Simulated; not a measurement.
# DyGe3P: one candidate of a structure search

Where does this trial cell of DyGe3P go when cell and atoms are let free?

Method: DFT PBE, scalar-relativistic, plane waves, PAW; 4f electrons in the core of a trivalent norm-conserving potential.

**1. Starting point**

The structure is cubic, space group Pm-3m (No. 221). Conventional cell: a = 4.827 Å, b = 4.827 Å, c = 4.827 Å, α = 90.00°, β = 90.00°, γ = 90.00°. Around Dy (site symmetry m-3m) lie 12 Ge at 3.41 Å. Around Ge (site symmetry 4/mmm) lie 2 P at 2.41 Å. Around P (site symmetry m-3m) lie 6 Ge at 2.41 Å.

As a file:

```xyz
5
Lattice="4.8269 0.0000 0.0000 0.0000 4.8269 0.0000 0.0000 0.0000 4.8269" Properties=species:S:1:pos:R:3 pbc="T T T"
Dy    2.4135    2.4135    2.4135
Ge    2.4135    0.0000    0.0000
Ge    0.0000    2.4135    0.0000
Ge    0.0000    0.0000    2.4135
P     0.0000    0.0000    0.0000
```

Recipe of the guess: random cell by space group and Wyckoff sites (Pm-3m, No. 221). The dimensions are guesses.

**2. The guess as it stands, on a coarse mesh**

input.yaml reads:

```yaml
crystal:
  lattice:
    - [4.82691432, 0.0, 0.0]
    - [0.0, 4.82691432, 0.0]
    - [0.0, 0.0, 4.82691432]
  atoms:
    - { symbol: Dy, position: [0.5, 0.5, 0.5] }
    - { symbol: Ge, position: [0.5, 0.0, 0.0] }
    - { symbol: Ge, position: [0.0, 0.5, 0.0] }
    - { symbol: Ge, position: [0.0, 0.0, 0.5] }
    - { symbol: P, position: [0.0, 0.0, 0.0] }
basis:
  ecutwfc: 630
kpoints:
  mp_grid: { grid: [4, 4, 4] }
hamiltonian:
  xc: pbe
  pseudopotentials:
    kind: paw
    paw: { Dy: "pseudopotentials/pbe/nc/lanthanide_3plus/Dy.nc.paw" }
scf:
  occupations: { method: gaussian, width: 0.1 }
  lower_state_search: "off"
output:
  forces: true
  stress: true
  eigenvalues: true
```

Command:

```bash
> dft run input.yaml --threads 1 --pin off --max-ram 2560MiB --backend cpu --events-out ev --progress --plain --runs-dir out
```

Standard output, shortened:

```text
[...]
SCF converged after 8 iterations
Free energy (F): -14821.041912 eV
[...]
E sigma→0 (E₀):  -14821.032179 eV
Entropy (-TS):   -0.019466 eV (-3.893 meV/atom)
Fermi energy:    9.600151 eV
[...]
--- Forces (eV/Å), atoms counted from 1 ---
  atom   1  Dy     0.00000000    -0.00000000     0.00000000
  atom   2  Ge     0.00000000    -0.00000000    -0.00000000
  atom   3  Ge     0.00000000     0.00000000     0.00000000
  atom   4  Ge     0.00000000     0.00000000     0.00000000
  atom   5  P     -0.00000000     0.00000000    -0.00000000
[...]
--- Stress (GPa, compression-positive) ---
       -2.700800      -0.000000      -0.000000
       -0.000000      -2.700800       0.000000
        0.000000       0.000000      -2.700800
  P = ⅓ Tr σ = -2.7008 GPa (-27.008 kbar)
--- Band table (eV; the first three rows and the last of 10) ---
[...]
```

Run time: 1.7 s. Hardware: 1 thread of AMD EPYC 9R45 (Zen 5), shared host; peak memory 0.45 GiB.

The probe gives pressure -2.7 GPa, largest force 0.00 eV/Å, gap on this mesh none (metal). A cheap, loose relaxation comes first.

**3. A loose first relaxation**

Edit input.yaml of step 2 so:

```diff
@@ -27 +27,6 @@
   eigenvalues: true
+relax:
+  adjacent_minimum: "off"
+  f_tol: 0.04
+  max_steps: 70
+  cell: { stress_tol: 0.4 }
```

Command:

```bash
> dft run input.yaml --threads 1 --pin off --max-ram 2560MiB --backend cpu --events-out ev --progress --plain --runs-dir out
```

Standard output, shortened:

```text
Warning: RAYON_NUM_THREADS=1 ignored (pool sized by the plan → 1); use --threads N
Dy: read from a norm-conserving record beside PAW files; such a site has no one-centre terms, and under a hybrid no exact exchange with its core (scaled_semilocal), whatever hamiltonian.pseudopotentials.frozen_core_exchange says
[...]
Pseudopotentials: kind: paw
Pseudopotential: Dy, nc, valence charge 11, recommended cutoff 625.861884 eV (normal), <dir>
Pseudopotential: Ge, paw, valence charge 14, recommended cutoff 420 eV (normal), Ge.paw
Pseudopotential: P, paw, valence charge 5, recommended cutoff 420 eV (normal), P.paw
Functional definition: PBE
[...]
Crystal: 5 atoms, lattice volume = 112.463 Å³
Basis set: ecut = 630 eV, 3959 PW (Γ), exchange–correlation on 80×80×80 points (8 copies of the dense FFT grid, shifted against one another)
[...]
       -0.344546       0.000000       0.000000
        0.000000      -0.344546      -0.000000
        0.000000      -0.000000      -0.344546
  P = ⅓ Tr σ = -0.3445 GPa (-3.445 kbar)
--- Band table (eV; the first three rows and the last of 10) ---
[...]
--- Relaxed structure (2 steps of the walk, 2 accepted, 1 SCFs on fresh bases) ---
  F+E_penalty+E_count = -14821.08173396 eV   max|allowed force component| = 5.765e-30 eV/Å   (the final SCF, on the basis selected at the relaxed cell)
  cell:  # Å, volume = 108.3804 Å³
    - [4.767787076462642, 8.024708101613482e-36, -1.2839532962581572e-34]
    - [8.024708101613482e-36, 4.767787076462642, 0.0]
    - [-1.2839532962581572e-34, 0.0, 4.767787076462642]
  atoms:
    - { symbol: Dy, position: [0.5, 0.5, 0.5] }
    - { symbol: Ge, position: [0.5, 1.7144452296366636e-37, 1.2468692579175735e-37] }
    - { symbol: Ge, position: [-1.329993875112079e-36, 0.5, 1.2468692579175741e-37] }
    - { symbol: Ge, position: [-1.3299938751120784e-36, -8.831990576916157e-38, 0.5] }
    - { symbol: P, position: [-7.979963250672474e-36, 1.2364786807682609e-36, 5.403100117642822e-37] }
```

It took 5.6 s on 1 thread of AMD EPYC 9R45 (Zen 5), shared host; peak memory 0.46 GiB.

Relaxation path:

```csv
step,E - E(step 1) (eV/cell),largest force component (eV/Å),pressure (GPa),volume (Å³)
1,0.0000,0.0000,-2.70,112.46
2,-0.0404,0.0000,-0.33,108.38
3,-0.0398,0.0000,-0.34,108.38
```

Step 1 is the start. Step 3 repeats the geometry before it on a plane-wave basis chosen anew for that cell, so its energy need not be comparable with the rows above.

|  | before | after | change |
| --- | --- | --- | --- |
| a (Å) | 4.827 | 4.768 | -1.2 % |
| b (Å) | 4.827 | 4.768 | -1.2 % |
| c (Å) | 4.827 | 4.768 | -1.2 % |
| volume (Å³/atom) | 22.49 | 21.68 | -3.6 % |
| shortest distance (Å) | 2.413 | 2.384 | -1.2 % |
| space group (0.01 Å) | Pm-3m | Pm-3m | same |

Forces and stress were held to the start's 48 operations: a distortion of lower symmetry was not tested.

(Part 1 of 2 ends here.)
